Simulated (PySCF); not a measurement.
# C₄H₅BO: core binding energies at several levels of theory, part 3 of 4

PySCF 2.14.0. Atoms count from 0. Earlier steps stand in the parts before.

### 8 X-ray photoelectron lines: SCAN, X2C

What the job is given:

```
{"job": {"kind": "xps", "basis": "pcX-1"}, "charge": 0, "multiplicity": 1}
B      2.049910     0.109037    -0.539668
C      0.586904     0.067915    -0.153014
C     -0.322254    -0.976198    -0.070485
C     -1.558375    -0.438881     0.352815
C     -1.328280     0.907332     0.503934
O     -0.074720     1.219778     0.209142
H      2.586238    -0.927128    -0.851857
H      2.663270     1.147994    -0.535741
H     -0.095081    -2.016459    -0.297437
H     -2.497107    -0.959987     0.526669
H     -1.974470     1.727539     0.812449
```

Level: delta-SCF UKS SCAN, pcX-1 on the ionised atom, pcseg-1 elsewhere, spin-free X2C.

Standard output:

```text
ground state, core basis on atom 0 (B), 119 functions
  cycle   1  E = -255.36532601  |g| = 4.11e-01
  cycle   2  E = -255.31624287  |g| = 6.21e-01
  cycle   3  E = -255.40308444  |g| = 1.74e-01
  cycle   4  E = -255.41011328  |g| = 5.35e-02
  cycle   5  E = -255.41079485  |g| = 2.20e-02
  cycle   6  E = -255.41093402  |g| = 6.85e-03
  cycle   7  E = -255.41094260  |g| = 3.84e-03
  cycle   8  E = -255.41094781  |g| = 6.25e-04
  cycle   9  E = -255.41094733  |g| = 3.34e-04
  E(ground) = -255.42247432 Eh
hole in B 1s of atom 0
  cycle   1  E = -247.81577748  |g| = 1.15e+00
  cycle   2  E = -246.27770429  |g| = 1.81e+00
  cycle   3  E = -247.91206338  |g| = 6.86e-01
  cycle   4  E = -248.15861556  |g| = 3.71e-01
  cycle   5  E = -248.23479477  |g| = 1.45e-01
  cycle   6  E = -248.24479202  |g| = 4.82e-02
  cycle   7  E = -248.24698098  |g| = 3.37e-02
  cycle   8  E = -248.24810279  |g| = 2.16e-02
  cycle   9  E = -248.24912046  |g| = 1.71e-02
  cycle  10  E = -248.24955868  |g| = 1.35e-02
  cycle  11  E = -248.24970827  |g| = 4.57e-03
  cycle  12  E = -248.24972125  |g| = 1.36e-03
  cycle  13  E = -248.24972401  |g| = 1.28e-03
  cycle  14  E = -248.24972491  |g| = 6.99e-04
  cycle  15  E = -248.24972601  |g| = 6.29e-04
  cycle  16  E = -248.24972692  |g| = 4.40e-04
  E(ion) = -248.26113061 Eh   <S^2> = 1.1226   hole on atom = 1.000   binding energy = 194.870 eV
ground state, core basis on atom 1 (C), 119 functions
  cycle   1  E = -255.41180878  |g| = 2.97e-02
  cycle   2  E = -255.41156770  |g| = 4.07e-02
  cycle   3  E = -255.41193599  |g| = 9.53e-03
  cycle   4  E = -255.41194724  |g| = 7.35e-03
  cycle   5  E = -255.41196406  |g| = 1.16e-03
  cycle   6  E = -255.41196460  |g| = 4.72e-04
  E(ground) = -255.42321603 Eh
hole in C 1s of atom 1
  cycle   1  E = -244.12997872  |g| = 1.51e+00
  cycle   2  E = -242.82828993  |g| = 2.19e+00
  cycle   3  E = -244.55616853  |g| = 5.45e-01
  cycle   4  E = -244.60275562  |g| = 4.17e-01
  cycle   5  E = -244.70152576  |g| = 1.08e-01
  cycle   6  E = -244.70619176  |g| = 5.00e-02
  cycle   7  E = -244.70732210  |g| = 2.01e-02
  cycle   8  E = -244.70748880  |g| = 7.05e-03
  cycle   9  E = -244.70752597  |g| = 2.71e-03
  cycle  10  E = -244.70754441  |g| = 1.77e-03
  cycle  11  E = -244.70755472  |g| = 1.39e-03
  cycle  12  E = -244.70756052  |g| = 9.18e-04
  cycle  13  E = -244.70756251  |g| = 4.19e-04
  E(ion) = -244.71720057 Eh   <S^2> = 0.7800   hole on atom = 1.000   binding energy = 291.326 eV
ground state, core basis on atom 2 (C), 119 functions
  cycle   1  E = -255.41303083  |g| = 4.89e-02
  cycle   2  E = -255.41145836  |g| = 8.99e-02
  cycle   3  E = -255.41348819  |g| = 1.75e-02
  cycle   4  E = -255.41356595  |g| = 6.42e-03
  cycle   5  E = -255.41357413  |g| = 1.91e-03
  cycle   6  E = -255.41357543  |g| = 6.12e-04
  cycle   7  E = -255.41357399  |g| = 2.54e-04
  E(ground) = -255.42431673 Eh
hole in C 1s of atom 2
  cycle   1  E = -244.14643232  |g| = 1.51e+00
  cycle   2  E = -243.21394250  |g| = 1.98e+00
  cycle   3  E = -244.54844672  |g| = 6.20e-01
  cycle   4  E = -244.62608192  |g| = 4.75e-01
  cycle   5  E = -244.72068633  |g| = 1.03e-01
  cycle   6  E = -244.72439791  |g| = 3.94e-02
  cycle   7  E = -244.72514490  |g| = 1.35e-02
  cycle   8  E = -244.72523394  |g| = 7.80e-03
  cycle   9  E = -244.72527712  |g| = 5.12e-03
  cycle  10  E = -244.72530485  |g| = 2.74e-03
  cycle  11  E = -244.72532414  |g| = 1.33e-03
  cycle  12  E = -244.72532970  |g| = 6.41e-04
  cycle  13  E = -244.72533165  |g| = 2.63e-04
  E(ion) = -244.73495251 Eh   <S^2> = 0.7893   hole on atom = 1.000   binding energy = 290.872 eV
ground state, core basis on atom 3 (C), 119 functions
  cycle   1  E = -255.41332283  |g| = 4.64e-02
  cycle   2  E = -255.41246776  |g| = 7.28e-02
  cycle   3  E = -255.41379591  |g| = 6.92e-03
  cycle   4  E = -255.41379116  |g| = 8.54e-03
  cycle   5  E = -255.41380980  |g| = 8.87e-04
  cycle   6  E = -255.41381084  |g| = 3.23e-04
  E(ground) = -255.42449308 Eh
hole in C 1s of atom 3
  cycle   1  E = -244.15259243  |g| = 1.51e+00
  cycle   2  E = -243.21586151  |g| = 1.97e+00
  cycle   3  E = -244.50892709  |g| = 6.73e-01
  cycle   4  E = -244.61736274  |g| = 4.86e-01
  cycle   5  E = -244.72282598  |g| = 9.37e-02
  cycle   6  E = -244.72597240  |g| = 3.50e-02
  cycle   7  E = -244.72657898  |g| = 1.17e-02
  cycle   8  E = -244.72666231  |g| = 6.54e-03
  cycle   9  E = -244.72671095  |g| = 3.11e-03
  cycle  10  E = -244.72674133  |g| = 2.25e-03
  cycle  11  E = -244.72675083  |g| = 1.56e-03
  cycle  12  E = -244.72675410  |g| = 7.67e-04
  cycle  13  E = -244.72675555  |g| = 3.35e-04
  E(ion) = -244.73666845 Eh   <S^2> = 0.7845   hole on atom = 1.000   binding energy = 290.831 eV
ground state, core basis on atom 4 (C), 119 functions
  cycle   1  E = -255.41180326  |g| = 4.85e-02
  cycle   2  E = -255.41032233  |g| = 8.82e-02
  cycle   3  E = -255.41228797  |g| = 1.30e-02
  cycle   4  E = -255.41232323  |g| = 7.26e-03
  cycle   5  E = -255.41233459  |g| = 1.09e-03
  cycle   6  E = -255.41233599  |g| = 6.28e-04
  cycle   7  E = -255.41233568  |g| = 1.74e-04
  E(ground) = -255.42305873 Eh
hole in C 1s of atom 4
  cycle   1  E = -244.09392822  |g| = 1.51e+00
  cycle   2  E = -242.22789229  |g| = 2.44e+00
  cycle   3  E = -244.46824659  |g| = 6.32e-01
  cycle   4  E = -244.52997306  |g| = 5.45e-01
  cycle   5  E = -244.67284966  |g| = 1.10e-01
  cycle   6  E = -244.67533497  |g| = 7.04e-02
  cycle   7  E = -244.67766462  |g| = 2.33e-02
  cycle   8  E = -244.67800054  |g| = 7.21e-03
  cycle   9  E = -244.67806326  |g| = 4.92e-03
  cycle  10  E = -244.67812531  |g| = 3.55e-03
  cycle  11  E = -244.67817763  |g| = 2.45e-03
  cycle  12  E = -244.67820805  |g| = 1.75e-03
  cycle  13  E = -244.67821634  |g| = 7.00e-04
  cycle  14  E = -244.67821781  |g| = 2.80e-04
  E(ion) = -244.68770909 Eh   <S^2> = 0.8057   hole on atom = 1.000   binding energy = 292.124 eV
ground state, core basis on atom 5 (O), 119 functions
  cycle   1  E = -255.41435183  |g| = 3.90e-02
  cycle   2  E = -255.41330134  |g| = 6.84e-02
  cycle   3  E = -255.41460930  |g| = 1.19e-02
  cycle   4  E = -255.41463955  |g| = 7.03e-03
  cycle   5  E = -255.41465028  |g| = 1.07e-03
  cycle   6  E = -255.41465094  |g| = 2.75e-04
  E(ground) = -255.42321709 Eh
hole in O 1s of atom 5
  cycle   1  E = -234.73806287  |g| = 2.23e+00
  cycle   2  E = -233.71659302  |g| = 2.46e+00
  cycle   3  E = -235.22816068  |g| = 8.07e-01
  cycle   4  E = -235.33914404  |g| = 6.13e-01
  cycle   5  E = -235.55760397  |g| = 8.88e-02
  cycle   6  E = -235.56109210  |g| = 3.14e-02
  cycle   7  E = -235.56145398  |g| = 1.79e-02
  cycle   8  E = -235.56160260  |g| = 7.96e-03
  cycle   9  E = -235.56164197  |g| = 2.54e-03
  cycle  10  E = -235.56164663  |g| = 9.43e-04
  cycle  11  E = -235.56164792  |g| = 6.18e-04
  cycle  12  E = -235.56164923  |g| = 4.32e-04
  E(ion) = -235.57148520 Eh   <S^2> = 0.7636   hole on atom = 1.000   binding energy = 540.193 eV
```

Wall time 33 s (1 thread of Arm Neoverse V1, shared host); peak memory 0.53 GiB.

The holes in one table. −ε is the ground-state orbital energy:

```tsv
hole	stands for	environment	ΔSCF (eV)	−ε (eV)	⟨S²⟩
B1s on B0	B0	boron bonded to C, 2 H	194.87 (doubtful)	179.7	1.123
C1s on C1	C1	substituted aromatic carbon next to the ring oxygen	291.33	274.6	0.780
C1s on C2	C2	aromatic CH	290.87	274.2	0.789
C1s on C3	C3	aromatic CH	290.83	274.1	0.785
C1s on C4	C4	aromatic CH next to the ring oxygen	292.12	275.6	0.806
O1s on O5	O5	aromatic ring oxygen	540.19	518.6	0.764
```

Doubtful: the ion did not converge, its hole moved, or its ⟨S²⟩ is well above 0.75.

### 9 Core-electron binding energies: SCAN, X2C

Settings changed since step 8:

```diff
@@ -1,2 +1,2 @@
-{"job": {"kind": "xps", "basis": "pcX-1"}, "charge": 0, "multiplicity": 1}
+{"job": {"kind": "xps", "basis": "def2-TZVP"}, "charge": 0, "multiplicity": 1}
 B      2.049910     0.109037    -0.539668
```

With the program's defaults for keys left out, this is: delta-SCF UKS SCAN, def2-TZVP on the ionised atom, pcseg-1 elsewhere, spin-free X2C.

Standard output:

```text
ground state, core basis on atom 0 (B), 126 functions
  cycle   1  E = -255.37635935  |g| = 4.14e-01
  cycle   2  E = -255.32341341  |g| = 6.32e-01
  cycle   3  E = -255.41497830  |g| = 1.79e-01
  cycle   4  E = -255.42257811  |g| = 5.41e-02
  cycle   5  E = -255.42326634  |g| = 2.31e-02
  cycle   6  E = -255.42342226  |g| = 6.93e-03
  cycle   7  E = -255.42343005  |g| = 3.91e-03
  cycle   8  E = -255.42343500  |g| = 5.87e-04
  cycle   9  E = -255.42343561  |g| = 3.32e-04
  E(ground) = -255.43492295 Eh
hole in B 1s of atom 0
  cycle   1  E = -247.82432137  |g| = 1.13e+00
  cycle   2  E = -246.34278194  |g| = 1.68e+00
  cycle   3  E = -247.83887800  |g| = 7.52e-01
  cycle   4  E = -248.19685293  |g| = 2.86e-01
  cycle   5  E = -248.22343647  |g| = 1.90e-01
  cycle   6  E = -248.24238509  |g| = 3.91e-02
  cycle   7  E = -248.24408171  |g| = 2.93e-02
  cycle   8  E = -248.24524048  |g| = 2.14e-02
  cycle   9  E = -248.24647405  |g| = 1.95e-02
  cycle  10  E = -248.24706303  |g| = 1.40e-02
  cycle  11  E = -248.24733007  |g| = 7.45e-03
  cycle  12  E = -248.24736840  |g| = 2.00e-03
  cycle  13  E = -248.24737167  |g| = 1.58e-03
  cycle  14  E = -248.24737325  |g| = 7.94e-04
  cycle  15  E = -248.24737493  |g| = 5.13e-04
  cycle  16  E = -248.24737527  |g| = 5.50e-04
  cycle  17  E = -248.24737611  |g| = 2.97e-04
  E(ion) = -248.25919697 Eh   <S^2> = 1.1156   hole on atom = 1.000   binding energy = 195.261 eV
ground state, core basis on atom 1 (C), 126 functions
  cycle   1  E = -255.43485651  |g| = 2.28e-02
  cycle   2  E = -255.43466001  |g| = 3.28e-02
  cycle   3  E = -255.43494068  |g| = 1.10e-02
  cycle   4  E = -255.43497552  |g| = 3.88e-03
  cycle   5  E = -255.43497701  |g| = 7.74e-04
  cycle   6  E = -255.43497839  |g| = 5.15e-04
  cycle   7  E = -255.43497875  |g| = 9.79e-05
  E(ground) = -255.44677552 Eh
hole in C 1s of atom 1
  cycle   1  E = -244.15291269  |g| = 1.48e+00
  cycle   2  E = -242.85433672  |g| = 2.08e+00
  cycle   3  E = -244.52736186  |g| = 6.04e-01
  cycle   4  E = -244.62247759  |g| = 3.97e-01
  cycle   5  E = -244.71117735  |g| = 1.11e-01
  cycle   6  E = -244.71625134  |g| = 4.64e-02
  cycle   7  E = -244.71723603  |g| = 2.05e-02
  cycle   8  E = -244.71741732  |g| = 7.61e-03
  cycle   9  E = -244.71746333  |g| = 3.10e-03
  cycle  10  E = -244.71748699  |g| = 2.01e-03
  cycle  11  E = -244.71750292  |g| = 1.36e-03
  cycle  12  E = -244.71751177  |g| = 7.10e-04
  cycle  13  E = -244.71751318  |g| = 5.25e-04
  cycle  14  E = -244.71751423  |g| = 2.01e-04
  E(ion) = -244.72714216 Eh   <S^2> = 0.7814   hole on atom = 1.000   binding energy = 291.696 eV
ground state, core basis on atom 2 (C), 126 functions
  cycle   1  E = -255.43308290  |g| = 2.76e-02
  cycle   2  E = -255.43272262  |g| = 4.65e-02
  cycle   3  E = -255.43324950  |g| = 7.81e-03
  cycle   4  E = -255.43326162  |g| = 5.00e-03
  cycle   5  E = -255.43326822  |g| = 1.07e-03
  cycle   6  E = -255.43326914  |g| = 5.38e-04
  cycle   7  E = -255.43326772  |g| = 2.03e-04
  E(ground) = -255.44460711 Eh
hole in C 1s of atom 2
  cycle   1  E = -244.16584591  |g| = 1.48e+00
  cycle   2  E = -243.23311954  |g| = 1.87e+00
  cycle   3  E = -244.50555507  |g| = 6.90e-01
  cycle   4  E = -244.64549095  |g| = 4.42e-01
  cycle   5  E = -244.72646313  |g| = 1.08e-01
  cycle   6  E = -244.73077488  |g| = 4.03e-02
  cycle   7  E = -244.73154603  |g| = 1.34e-02
  cycle   8  E = -244.73163058  |g| = 8.01e-03
  cycle   9  E = -244.73167769  |g| = 5.24e-03
  cycle  10  E = -244.73170632  |g| = 2.72e-03
  cycle  11  E = -244.73172396  |g| = 1.47e-03
  cycle  12  E = -244.73173215  |g| = 7.13e-04
  cycle  13  E = -244.73173375  |g| = 3.35e-04
  E(ion) = -244.74154804 Eh   <S^2> = 0.7871   hole on atom = 1.000   binding energy = 291.245 eV
ground state, core basis on atom 3 (C), 126 functions
  cycle   1  E = -255.43366474  |g| = 2.67e-02
  cycle   2  E = -255.43330305  |g| = 4.59e-02
  cycle   3  E = -255.43383981  |g| = 6.63e-03
  cycle   4  E = -255.43384654  |g| = 4.91e-03
  cycle   5  E = -255.43385319  |g| = 7.19e-04
  cycle   6  E = -255.43385220  |g| = 4.83e-04
  E(ground) = -255.44510234 Eh
hole in C 1s of atom 3
  cycle   1  E = -244.17218996  |g| = 1.48e+00
  cycle   2  E = -243.22838359  |g| = 1.87e+00
  cycle   3  E = -244.46766774  |g| = 7.33e-01
  cycle   4  E = -244.63850727  |g| = 4.53e-01
  cycle   5  E = -244.72897769  |g| = 9.76e-02
  cycle   6  E = -244.73262805  |g| = 3.43e-02
  cycle   7  E = -244.73323037  |g| = 1.10e-02
  cycle   8  E = -244.73330905  |g| = 6.85e-03
  cycle   9  E = -244.73336453  |g| = 3.47e-03
  cycle  10  E = -244.73340150  |g| = 2.34e-03
  cycle  11  E = -244.73341647  |g| = 1.84e-03
  cycle  12  E = -244.73342188  |g| = 9.07e-04
  cycle  13  E = -244.73342453  |g| = 4.12e-04
  E(ion) = -244.74352352 Eh   <S^2> = 0.7851   hole on atom = 1.000   binding energy = 291.205 eV
ground state, core basis on atom 4 (C), 126 functions
  cycle   1  E = -255.43570914  |g| = 2.76e-02
  cycle   2  E = -255.43531637  |g| = 4.72e-02
  cycle   3  E = -255.43588001  |g| = 9.23e-03
  cycle   4  E = -255.43589500  |g| = 4.53e-03
  cycle   5  E = -255.43590046  |g| = 7.21e-04
  cycle   6  E = -255.43589999  |g| = 5.89e-04
  cycle   7  E = -255.43589950  |g| = 1.08e-04
  E(ground) = -255.44709626 Eh
hole in C 1s of atom 4
  cycle   1  E = -244.11752186  |g| = 1.48e+00
  cycle   2  E = -242.29591344  |g| = 2.31e+00
  cycle   3  E = -244.44220448  |g| = 6.75e-01
  cycle   4  E = -244.55489637  |g| = 5.15e-01
  cycle   5  E = -244.68185225  |g| = 1.26e-01
  cycle   6  E = -244.68571031  |g| = 7.29e-02
  cycle   7  E = -244.68816657  |g| = 2.37e-02
  cycle   8  E = -244.68851661  |g| = 8.72e-03
  cycle   9  E = -244.68859976  |g| = 5.33e-03
  cycle  10  E = -244.68867669  |g| = 4.03e-03
  cycle  11  E = -244.68874363  |g| = 2.85e-03
  cycle  12  E = -244.68878181  |g| = 2.02e-03
  cycle  13  E = -244.68879378  |g| = 8.44e-04
  cycle  14  E = -244.68879657  |g| = 3.54e-04
  E(ion) = -244.69826689 Eh   <S^2> = 0.8084   hole on atom = 1.000   binding energy = 292.491 eV
ground state, core basis on atom 5 (O), 126 functions
  cycle   1  E = -255.45633951  |g| = 5.91e-02
  cycle   2  E = -255.45308560  |g| = 1.36e-01
  cycle   3  E = -255.45697653  |g| = 1.11e-02
  cycle   4  E = -255.45699809  |g| = 6.06e-03
  cycle   5  E = -255.45700763  |g| = 1.68e-03
  cycle   6  E = -255.45700959  |g| = 6.18e-04
  cycle   7  E = -255.45700907  |g| = 1.02e-04
  E(ground) = -255.46655224 Eh
hole in O 1s of atom 5
  cycle   1  E = -234.77697678  |g| = 2.15e+00
  cycle   2  E = -233.77523874  |g| = 2.28e+00
  cycle   3  E = -235.19585026  |g| = 8.70e-01
  cycle   4  E = -235.38740939  |g| = 5.78e-01
  cycle   5  E = -235.57986562  |g| = 1.00e-01
  cycle   6  E = -235.58467018  |g| = 2.64e-02
  cycle   7  E = -235.58498709  |g| = 1.15e-02
  cycle   8  E = -235.58504940  |g| = 4.27e-03
  cycle   9  E = -235.58505714  |g| = 3.31e-03
  cycle  10  E = -235.58506423  |g| = 1.08e-03
  cycle  11  E = -235.58506645  |g| = 6.30e-04
  cycle  12  E = -235.58506757  |g| = 4.53e-04
  E(ion) = -235.59553780 Eh   <S^2> = 0.7635   hole on atom = 1.000   binding energy = 540.718 eV
```

Wall time 39 s (1 thread of Arm Neoverse V1, shared host); peak memory 0.53 GiB.

Binding energies by hole, beside the orbital energy of the ground state; the difference holds orbital relaxation and, for a density functional, its self-interaction error:

```tsv
hole	stands for	environment	ΔSCF (eV)	−ε (eV)	⟨S²⟩
B1s on B0	B0	boron bonded to C, 2 H	195.26 (doubtful)	179.9	1.116
C1s on C1	C1	substituted aromatic carbon next to the ring oxygen	291.70	274.6	0.781
C1s on C2	C2	aromatic CH	291.25	274.2	0.787
C1s on C3	C3	aromatic CH	291.20	274.1	0.785
C1s on C4	C4	aromatic CH next to the ring oxygen	292.49	275.6	0.808
O1s on O5	O5	aromatic ring oxygen	540.72	518.7	0.763
```

Doubtful: the ion did not converge, its hole moved, or its ⟨S²⟩ is well above 0.75.

[end of part 3 of 4]
